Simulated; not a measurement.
# MnCo: the cost of one run

Method: DFT PBE, scalar-relativistic, plane waves, PAW.

### Step 1. The structure to begin with

The structure is cubic, space group Pm-3m (No. 221). Conventional cell: a = 2.809 Å, b = 2.809 Å, c = 2.809 Å, α = 90.00°, β = 90.00°, γ = 90.00°. Around Mn (site symmetry m-3m) lie 8 Co at 2.43 Å. Around Co (site symmetry m-3m) lie 8 Mn at 2.43 Å.

As a file:

```
Mn Co
1.0
     2.80934    0.00000    0.00000
     0.00000    2.80934    0.00000
     0.00000    0.00000    2.80934
Mn Co
1 1
Direct
  0.00000 0.00000 0.00000
  0.50000 0.50000 0.50000
```

The cell is invented: species swapped into a database cell of HfTc (Pm-3m, No. 221), with Mn on the Hf sites and Co on the Tc sites. Its size is a rough estimate.

### Step 2. The guess as it stands, on a coarse mesh

input.yaml

```yaml
crystal:
  lattice:
    - [2.80934212, 0.0, 0.0]
    - [0.0, 2.80934212, 0.0]
    - [0.0, 0.0, 2.80934212]
  atoms:
    - { symbol: Mn, position: [0.0, 0.0, 0.0], spin: 4.0 }
    - { symbol: Co, position: [0.5, 0.5, 0.5], spin: 3.0 }
basis:
  ecutwfc: 420
kpoints:
  mp_grid: { grid: [6, 6, 6] }
hamiltonian:
  xc: pbe
scf:
  occupations: { method: gaussian, width: 0.1 }
  lower_state_search: "off"
output:
  forces: true
  stress: true
  eigenvalues: true
  populations: true
magnetization:
  spin_polarized: true
```

The run is started by

```bash
> dft run input.yaml --threads 1 --pin off --max-ram 2560MiB --backend cpu --events-out ev --progress --plain --runs-dir out
```

**Question.** How long does this run take on 1 thread of Intel Xeon at 2.70GHz, shared host, and how much memory does it need?

About 2.6 s, with a peak of 0.32 GiB.
